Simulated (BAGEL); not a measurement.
**ROHF/aug-cc-pVDZ (density fitting with qzvpp-jkfit) run of GeH5Si (SMILES [SiH2][GeH3])**

What is the vertical doublet–quartet gap of GeH5Si at ROHF/aug-cc-pVDZ (density fitting with qzvpp-jkfit)? 

The results are computed with BAGEL 1.2.2.

### Step 1. The system as given

The species is GeH5Si (7 atoms), typed as a doublet with charge 0. As SMILES, `[SiH2][GeH3]`. Geometry: relaxed at PBE0-D4/def2-TZVP.

Bond lengths: Si1–Ge2 2.370 Å, Si1–H3 1.489 Å, Si1–H4 1.489 Å, Ge2–H5 1.537 Å, Ge2–H6 1.541 Å, Ge2–H7 1.537 Å. Angles: Si1–Ge2–H5 109.6°, Si1–Ge2–H6 112.0°, Si1–Ge2–H7 109.7°, Ge2–Si1–H3 113.4°, Ge2–Si1–H4 113.3°, H5–Ge2–H6 108.4°, H5–Ge2–H7 108.7°, H6–Ge2–H7 108.4°, H3–Si1–H4 109.6°.

### Step 2. A single-point energy at ROHF/aug-cc-pVDZ (density fitting with qzvpp-jkfit)

File job.json:

```json
{ "bagel": [

{
  "title": "molecule",
  "basis": "aug-cc-pvdz.json",
  "df_basis": "qzvpp-jkfit",
  "angstrom": true,
  "geometry": [
    { "atom": "Si", "xyz": [   -0.094700,   -1.423600,   -0.163400 ] },
    { "atom": "Ge", "xyz": [    0.288700,    0.914700,   -0.097700 ] },
    { "atom": "H", "xyz": [    0.173200,   -2.103400,    1.133900 ] },
    { "atom": "H", "xyz": [   -1.456400,   -1.784700,   -0.645400 ] },
    { "atom": "H", "xyz": [    0.037100,    1.517100,   -1.489000 ] },
    { "atom": "H", "xyz": [   -0.633800,    1.622900,    0.913200 ] },
    { "atom": "H", "xyz": [    1.746900,    1.189100,    0.302700 ] }
  ]
},
{
  "title": "rohf",
  "nopen": 1
},
{
  "title": "print",
  "file": "orbitals.molden",
  "orbitals": true
}

]}
```

The basis set aug-cc-pVDZ is read from a file made from the Basis Set Exchange's data (not shown).

On the command line:

```
$ BAGEL_NUM_THREADS=1 BAGEL job.json > job.out
```

The program printed:

```text
* using 1 threads per process

  ===============================================================
  ===============================================================

  *** Geometry ***

  { "atom" : "Si", "xyz" : [     -0.178957,     -2.690214,     -0.308781 ] },
  { "atom" : "Ge", "xyz" : [      0.545564,      1.728532,     -0.184626 ] },
  { "atom" : "H", "xyz" : [      0.327301,     -3.974850,      2.142760 ] },
  { "atom" : "H", "xyz" : [     -2.752197,     -3.372594,     -1.219629 ] },
  { "atom" : "H", "xyz" : [      0.070109,      2.866904,     -2.813802 ] },
  { "atom" : "H", "xyz" : [     -1.197708,      3.066837,      1.725698 ] },
  { "atom" : "H", "xyz" : [      3.301163,      2.247073,      0.572020 ] },

  Number of auxiliary basis functions:      484

  Since a DF basis is specified, we compute 2- and 3-index integrals:
    o Being stored without compression. Storage requirement is 0.045 GB

  Number of basis functions:      108
  Number of electrons      :       51

    * METHOD: MOLECULE                             0.29

  *** Open-shell HF ***

  === Nuclear Repulsion ===
   161.8738422395

      * DIIS with orbital gradients will be used.

  === ROHF iteration (aug-cc-pvdz.json) ===
      0      -2367.06709054          0.01566830           0.20
      1      -2367.12144416          0.00514344           0.20
      2      -2367.12829694          0.00205884           0.19
      3      -2367.12972786          0.00085160           0.19
      4      -2367.13004534          0.00033209           0.20
      5      -2367.13012769          0.00007353           0.19
      6      -2367.13016996          0.00002509           0.19
      7      -2367.13017586          0.00001079           0.19
      8      -2367.13017748          0.00000313           0.19
      9      -2367.13017828          0.00000094           0.19
     10      -2367.13017861          0.00000043           0.20
     11      -2367.13017860          0.00000011           0.20
     12      -2367.13017860          0.00000003           0.20
     13      -2367.13017859          0.00000001           0.19
    * SCF iteration converged.

    * S^2 (ROHF) is 0.7500

    * Permanent dipole moment:
           (    0.015861,     0.005770,    -0.014532) a.u.

    * METHOD: ROHF                                 2.98

    * METHOD: PRINT                                0.03

  ===============================================================
```

Wall time 3.6 s (1 thread of Arm Neoverse V1, shared host); peak memory 0.15 GiB.

### Step 3. The quartet

File calc.json:

```json
{ "bagel": [

{
  "title": "molecule",
  "basis": "aug-cc-pvdz.json",
  "df_basis": "qzvpp-jkfit",
  "angstrom": true,
  "geometry": [
    { "atom": "Si", "xyz": [      -0.094700,      -1.423600,      -0.163400 ] },
    { "atom": "Ge", "xyz": [       0.288700,       0.914700,      -0.097700 ] },
    { "atom": "H", "xyz": [       0.173200,      -2.103400,       1.133900 ] },
    { "atom": "H", "xyz": [      -1.456400,      -1.784700,      -0.645400 ] },
    { "atom": "H", "xyz": [       0.037100,       1.517100,      -1.489000 ] },
    { "atom": "H", "xyz": [      -0.633800,       1.622900,       0.913200 ] },
    { "atom": "H", "xyz": [       1.746900,       1.189100,       0.302700 ] }
  ]
},

{ "title": "rohf", "charge": 0, "nopen": 3 },

{ "title": "print", "file": "orbitals.molden", "orbitals": true }

]}
```

The basis set aug-cc-pVDZ is read from a file made from the Basis Set Exchange's data (not shown).

On the command line:

```
$ BAGEL_NUM_THREADS=1 BAGEL calc.json > calc.out
```

The program printed:

```text
* using 1 threads per process

  ===============================================================
  ===============================================================

  *** Geometry ***

  { "atom" : "Si", "xyz" : [     -0.178957,     -2.690214,     -0.308781 ] },
  { "atom" : "Ge", "xyz" : [      0.545564,      1.728532,     -0.184626 ] },
  { "atom" : "H", "xyz" : [      0.327301,     -3.974850,      2.142760 ] },
  { "atom" : "H", "xyz" : [     -2.752197,     -3.372594,     -1.219629 ] },
  { "atom" : "H", "xyz" : [      0.070109,      2.866904,     -2.813802 ] },
  { "atom" : "H", "xyz" : [     -1.197708,      3.066837,      1.725698 ] },
  { "atom" : "H", "xyz" : [      3.301163,      2.247073,      0.572020 ] },

  Number of auxiliary basis functions:      484

  Since a DF basis is specified, we compute 2- and 3-index integrals:
    o Being stored without compression. Storage requirement is 0.045 GB

  Number of basis functions:      108
  Number of electrons      :       51

    * METHOD: MOLECULE                             0.29

  *** Open-shell HF ***

  === Nuclear Repulsion ===
   161.8738422395

      * DIIS with orbital gradients will be used.

  === ROHF iteration (aug-cc-pvdz.json) ===
      0      -2366.76401313          0.02019765           0.20
      1      -2366.85182886          0.00873307           0.20
      2      -2366.86650549          0.00290736           0.20
      3      -2366.87023616          0.00190637           0.20
      4      -2366.87224482          0.00070774           0.20
      5      -2366.87324485          0.00049472           0.20
      6      -2366.87378513          0.00045683           0.20
      7      -2366.87448810          0.00040604           0.19
      8      -2366.87613449          0.00028310           0.20
      9      -2366.87587373          0.00028351           0.20
     10      -2366.87661399          0.00024769           0.20
     11      -2366.87662036          0.00016045           0.19
     12      -2366.87680955          0.00013957           0.19
     13      -2366.87688063          0.00011131           0.19
     14      -2366.87696283          0.00009429           0.20
     15      -2366.87698012          0.00006161           0.19
     16      -2366.87699966          0.00004690           0.19
     17      -2366.87700789          0.00003418           0.19
     18      -2366.87701200          0.00002907           0.19
     19      -2366.87701683          0.00002872           0.19
     20      -2366.87701802          0.00002883           0.20
     21      -2366.87701801          0.00002879           0.20
     22      -2366.87701751          0.00002856           0.20
     23      -2366.87701625          0.00002806           0.20
     24      -2366.87701268          0.00002587           0.20
     25      -2366.87700662          0.00002163           0.20
     26      -2366.87700256          0.00001897           0.20
     27      -2366.87700169          0.00001799           0.20
     28      -2366.87700127          0.00001682           0.19
     29      -2366.87700067          0.00001434           0.19
     30      -2366.87700056          0.00001044           0.19
     31      -2366.87699964          0.00000638           0.19
     32      -2366.87700184          0.00000338           0.20
     33      -2366.87700213          0.00000207           0.20
     34      -2366.87700178          0.00000167           0.20
     35      -2366.87700211          0.00000107           0.20
     36      -2366.87700205          0.00000078           0.20
     37      -2366.87700207          0.00000059           0.20
     38      -2366.87700202          0.00000039           0.20
     39      -2366.87700208          0.00000030           0.19
     40      -2366.87700209          0.00000027           0.19
     41      -2366.87700210          0.00000024           0.19
     42      -2366.87700210          0.00000024           0.19
     43      -2366.87700209          0.00000021           0.20
     44      -2366.87700209          0.00000019           0.20
     45      -2366.87700210          0.00000018           0.19
     46      -2366.87700210          0.00000018           0.20
     47      -2366.87700211          0.00000018           0.20
     48      -2366.87700210          0.00000018           0.20
     49      -2366.87700211          0.00000018           0.20
     50      -2366.87700211          0.00000018           0.20
     51      -2366.87700211          0.00000018           0.20
     52      -2366.87700211          0.00000017           0.20
     53      -2366.87700210          0.00000016           0.20
     54      -2366.87700211          0.00000014           0.20
     55      -2366.87700212          0.00000010           0.21
     56      -2366.87700211          0.00000008           0.20
     57      -2366.87700211          0.00000004           0.21
     58      -2366.87700211          0.00000002           0.20
     59      -2366.87700211          0.00000001           0.20
     60      -2366.87700211          0.00000001           0.20
    * SCF iteration converged.

    * S^2 (ROHF) is 3.7500

    * Permanent dipole moment:
           (    0.021663,     0.176866,     0.011200) a.u.

    * METHOD: ROHF                                12.24

    * METHOD: PRINT                                0.03

  ===============================================================
```

Run time: 13 s. Hardware: 1 thread of Arm Neoverse V1, shared host; peak memory 0.15 GiB.

### Step 4. Summary of results

At ROHF/aug-cc-pVDZ (density fitting with qzvpp-jkfit):

| quantity | value |
| --- | --- |
| doublet: total energy | -2367.13018 Eh |
| doublet: dipole moment | 0.06 D |
| doublet: ⟨S²⟩ | 0.750 |
| quartet: total energy | -2366.87700 Eh |
| quartet: dipole moment | 0.45 D |
| quartet: ⟨S²⟩ | 3.750 |
| vertical energy of the quartet above the doublet | 6.889 eV |

What this shows: At this shape the quartet lies 6.89 eV (159 kcal/mol) above the doublet.
